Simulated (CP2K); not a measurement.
# Si2H4F2 (SMILES F[SiH2][SiH2]F): PBE/TZV2P-MOLOPT-PBE-GTH (core potential)

Aim: the energy change on altering one bond length of Si2H4F2 at PBE/TZV2P-MOLOPT-PBE-GTH (core potential), from 2 runs. 

Program for the calculation: CP2K 2026.2.

### Step 1. Starting point

The species is Si2H4F2 (8 atoms), meant as a singlet with charge 0. SMILES: `F[SiH2][SiH2]F`. The coordinates come from a PBE0-D4/def2-TZVP relaxation. This is one conformer, not always the lowest.

Bond lengths: F1–Si2 1.605 Å, Si2–Si3 2.350 Å, Si3–F4 1.605 Å, Si2–H5 1.485 Å, Si2–H6 1.487 Å, Si3–H7 1.487 Å, Si3–H8 1.485 Å. Some angles: F1–Si2–Si3 110.4°, Si2–Si3–F4 110.4°, F1–Si2–H5 108.0°, F1–Si2–H6 108.1°, Si3–Si2–H5 111.7°, Si3–Si2–H6 109.2°, Si2–Si3–H7 109.2°, Si2–Si3–H8 111.7°, F4–Si3–H7 108.1°, F4–Si3–H8 108.0°.

### Step 2. The energy at PBE/TZV2P-MOLOPT-PBE-GTH (core potential)

Contents of mol.inp:

```
&GLOBAL
    PROJECT mol
    RUN_TYPE ENERGY
    PRINT_LEVEL MEDIUM
&END GLOBAL

&FORCE_EVAL
    METHOD QS
    &DFT
        BASIS_SET_FILE_NAME BASIS_MOLOPT_UZH
        POTENTIAL_FILE_NAME POTENTIAL_UZH
        CHARGE 0
        MULTIPLICITY 1
        ! Quickstep
        &QS
            METHOD GPW
            EPS_DEFAULT 1.0E-10
        &END QS
        ! real-space grids
        &MGRID
            CUTOFF 400
            REL_CUTOFF 50
            NGRIDS 4
        &END MGRID
        ! no periodic images
        &POISSON
            PERIODIC NONE
            POISSON_SOLVER MULTIPOLE
        &END POISSON
        ! SCF settings
        &SCF
            SCF_GUESS ATOMIC
            EPS_SCF 1.0E-06
            MAX_SCF 30
            &OT ON
                MINIMIZER DIIS
                PRECONDITIONER FULL_SINGLE_INVERSE
            &END OT
            &OUTER_SCF
                EPS_SCF 1.0E-06
                MAX_SCF 5
            &END OUTER_SCF
        &END SCF
        &XC
            &XC_FUNCTIONAL PBE
            &END XC_FUNCTIONAL
        &END XC
        &PRINT
            &MOMENTS
                PERIODIC F
                REFERENCE COM
                MAX_MOMENT 1
            &END MOMENTS
            &MO_CUBES
                NLUMO 5
                NHOMO -1
                WRITE_CUBE F
            &END MO_CUBES
            &HIRSHFELD OFF
            &END HIRSHFELD
        &END PRINT
    &END DFT
    &SUBSYS
        ! box in angstrom
        &CELL
            ABC [angstrom] 10.7 10.9 9.8
            PERIODIC NONE
        &END CELL
        &COORD
            F      3.495200     6.669650     4.669100
            Si     5.072200     6.591950     4.956000
            Si     5.788600     4.354250     4.987700
            F      5.711000     3.721850     3.514800
            H      5.770100     7.378050     3.906600
            H      5.330200     7.207550     6.285200
            H      7.204800     4.299850     5.439000
            H      4.952900     3.521950     5.890400
        &END COORD
        &KIND F
            BASIS_SET TZV2P-MOLOPT-PBE-GTH-q7
            POTENTIAL GTH-PBE-q7
        &END KIND
        &KIND Si
            BASIS_SET TZV2P-MOLOPT-PBE-GTH-q4
            POTENTIAL GTH-PBE-q4
        &END KIND
        &KIND H
            BASIS_SET TZV2P-MOLOPT-PBE-GTH-q1
            POTENTIAL GTH-PBE-q1
        &END KIND
    &END SUBSYS
&END FORCE_EVAL
```

On the command line:

```console
$ OMP_NUM_THREADS=1 cp2k.psmp mol.inp > mol.out
```

What it wrote:

```text
CP2K| version string:                                       CP2K version 2026.2
[...]
 GLOBAL| Method name                                                        CP2K
[...]
 GLOBAL| Run type                                                         ENERGY
[...]
 DFT| Spin restricted Kohn-Sham (RKS) calculation                            RKS
 DFT| Multiplicity                                                             1
[...]
 DFT| Charge                                                                   0
[...]
 FUNCTIONAL| PBE:
 QS| Method:                                                                 GPW
[...]
 QS| Density cutoff [a.u.]:                                                200.0
[...]
 QS| Relative density cutoff [a.u.]:                                        25.0
[...]
                             - Atoms:                                          8
[...]
                             - Spherical basis functions:                    172
[...]
 Number of electrons:                                                         26
[...]
     1 OT DIIS     0.80E-01    1.4     0.11139993       -56.2710387550 -5.63E+01
[...]
     3 OT DIIS     0.80E-01    1.4     0.00000067       -58.7946307911 -1.30E-09
  *** SCF run converged in     3 steps ***
[...]
  Overlap energy of the core charge distribution:               0.00000004673530
  Self energy of the core charge distribution:               -154.84856572019939
  Core Hamiltonian energy:                                     42.74482970247509
  Hartree energy:                                              66.50656633690198
  Exchange-correlation energy:                                -13.19746115698787
  Total energy:                                               -58.79463079107488
[...]
                     Mulliken Population Analysis
 #  Atom  Element  Kind  Atomic population                           Net charge
       1     F        1          7.384608                             -0.384608
       2     Si       2          3.424851                              0.575149
       3     Si       2          3.424048                              0.575952
       4     F        1          7.385178                             -0.385178
       5     H        3          1.092699                             -0.092699
       6     H        3          1.098054                             -0.098054
       7     H        3          1.097878                             -0.097878
       8     H        3          1.092684                             -0.092684
 # Total charge                             26.000000                 -0.000000
[...]
  Dipole moment [Debye]
    X=  0.1150371E+01 Y=  0.3862817E+00 Z=  0.1225143E+01  Total=      1.7243957
[...]
 HOMO - LUMO gap [eV] :    5.285386
 ENERGY| Total FORCE_EVAL ( QS ) energy [hartree]            -58.794630791074880
[...]
```

Run time: 50 s. Hardware: 1 thread of Arm Neoverse V2, shared host; peak memory 0.88 GiB.

### Step 3. The distorted shape at the same level

Contents of molecule.inp:

```
&GLOBAL
  PROJECT_NAME molecule
  RUN_TYPE ENERGY
  PRINT_LEVEL MEDIUM
&END
&FORCE_EVAL
  METHOD QUICKSTEP
  &DFT
    BASIS_SET_FILE_NAME BASIS_MOLOPT_UZH
    POTENTIAL_FILE_NAME POTENTIAL_UZH
    CHARGE 0
    MULTIPLICITY 1
    &QS
      METHOD GPW
      EPS_DEFAULT 1.0E-10
    &END
    &MGRID
      CUTOFF 400
      REL_CUTOFF 50
      NGRIDS 4
    &END
    &POISSON
      PERIODIC NONE
      POISSON_SOLVER MULTIPOLE
    &END
    &SCF
      SCF_GUESS ATOMIC
      EPS_SCF 1.0E-06
      MAX_SCF 40
      &OT ON
        MINIMIZER DIIS
        PRECONDITIONER FULL_ALL
      &END
      &OUTER_SCF
        EPS_SCF 1.0E-06
        MAX_SCF 10
      &END
    &END
    &XC
      &XC_FUNCTIONAL PBE
      &END
    &END
    &PRINT
      &MOMENTS
        PERIODIC F
        REFERENCE COM
        MAX_MOMENT 1
      &END
      &MO_CUBES
        NLUMO 5
        NHOMO -1
        WRITE_CUBE F
      &END
      &HIRSHFELD OFF
      &END
    &END
  &END
  &SUBSYS
    &CELL
      ABC [angstrom] 10.7 11 9.8
      PERIODIC NONE
    &END
    &COORD
      F     -1.809470     1.330620    -0.409878
      Si    -0.232470     1.252920    -0.122978
      Si     0.483930    -0.984780    -0.091278
      F      0.406330    -1.617180    -1.564178
      H      0.465430     2.039020    -1.172378
      H      0.025530     1.868520     1.206222
      H      1.900130    -1.039180     0.360022
      H     -0.477100    -1.941900     0.946800
    &END
    &TOPOLOGY
      &CENTER_COORDINATES
      &END
    &END
    &KIND F
      BASIS_SET TZV2P-MOLOPT-PBE-GTH-q7
      POTENTIAL GTH-PBE-q7
    &END
    &KIND Si
      BASIS_SET TZV2P-MOLOPT-PBE-GTH-q4
      POTENTIAL GTH-PBE-q4
    &END
    &KIND H
      BASIS_SET TZV2P-MOLOPT-PBE-GTH-q1
      POTENTIAL GTH-PBE-q1
    &END
  &END
&END
```

On the command line:

```console
$ OMP_NUM_THREADS=1 cp2k.psmp -i molecule.inp -o molecule.out
```

What it wrote (excerpt; [...] marks lines left out):

```text
CP2K| version string:                                       CP2K version 2026.2
[...]
 GLOBAL| Method name                                                        CP2K
[...]
 GLOBAL| Run type                                                         ENERGY
[...]
 DFT| Spin restricted Kohn-Sham (RKS) calculation                            RKS
 DFT| Multiplicity                                                             1
[...]
 DFT| Charge                                                                   0
[...]
 FUNCTIONAL| PBE:
 QS| Method:                                                                 GPW
[...]
 QS| Density cutoff [a.u.]:                                                200.0
[...]
 QS| Relative density cutoff [a.u.]:                                        25.0
[...]
                             - Atoms:                                          8
[...]
                             - Spherical basis functions:                    172
[...]
 Number of electrons:                                                         26
[...]
     1 OT DIIS     0.15E+00    1.4     0.14851713       -56.1602471951 -5.62E+01
[...]
    31 OT DIIS     0.15E+00    1.4     0.00000097       -58.7841133145 -4.89E-11
  *** SCF run converged in    31 steps ***
[...]
  Overlap energy of the core charge distribution:               0.00000003755983
  Self energy of the core charge distribution:               -154.84856572019939
  Core Hamiltonian energy:                                     42.63127270353498
  Hartree energy:                                              66.58688011370259
  Exchange-correlation energy:                                -13.15370044905888
  Total energy:                                               -58.78411331446087
[...]
                     Mulliken Population Analysis
 #  Atom  Element  Kind  Atomic population                           Net charge
       1     F        1          7.383179                             -0.383179
       2     Si       2          3.415368                              0.584632
       3     Si       2          3.424541                              0.575459
       4     F        1          7.376177                             -0.376177
[...]
  Dipole moment [Debye]
    X=  0.1305613E+01 Y=  0.6114791E+00 Z=  0.1044763E+01  Total=      1.7804665
[...]
 HOMO - LUMO gap [eV] :    5.243017
 ENERGY| Total FORCE_EVAL ( QS ) energy [hartree]            -58.784113314460875
[...]
```

Wall time 47 s (1 thread of Arm Neoverse V2, shared host); peak memory 0.88 GiB.

### Step 4. What came out

Level: PBE/TZV2P-MOLOPT-PBE-GTH (core potential).

```
                                                          quantity         value
                                         first shape: total energy  -58.79463 Eh
                                        first shape: dipole moment        1.72 D
                                          first shape: HOMO energy      -7.19 eV
                                          first shape: LUMO energy      -1.91 eV
                                        first shape: HOMO–LUMO gap       5.29 eV
                                     distorted shape: total energy  -58.78411 Eh
                                    distorted shape: dipole moment        1.78 D
                                      distorted shape: HOMO energy      -7.21 eV
                                      distorted shape: LUMO energy      -1.97 eV
                                    distorted shape: HOMO–LUMO gap       5.24 eV
energy change with the Si3–H8 bond stretched from 1.485 to 1.708 Å      0.286 eV
```

**Reading.** With the Si3–H8 bond stretched from 1.485 to 1.708 Å the energy rises by 0.29 eV (27.6 kJ/mol). The first shape isn't relaxed at this level, so the change isn't measured from a minimum.
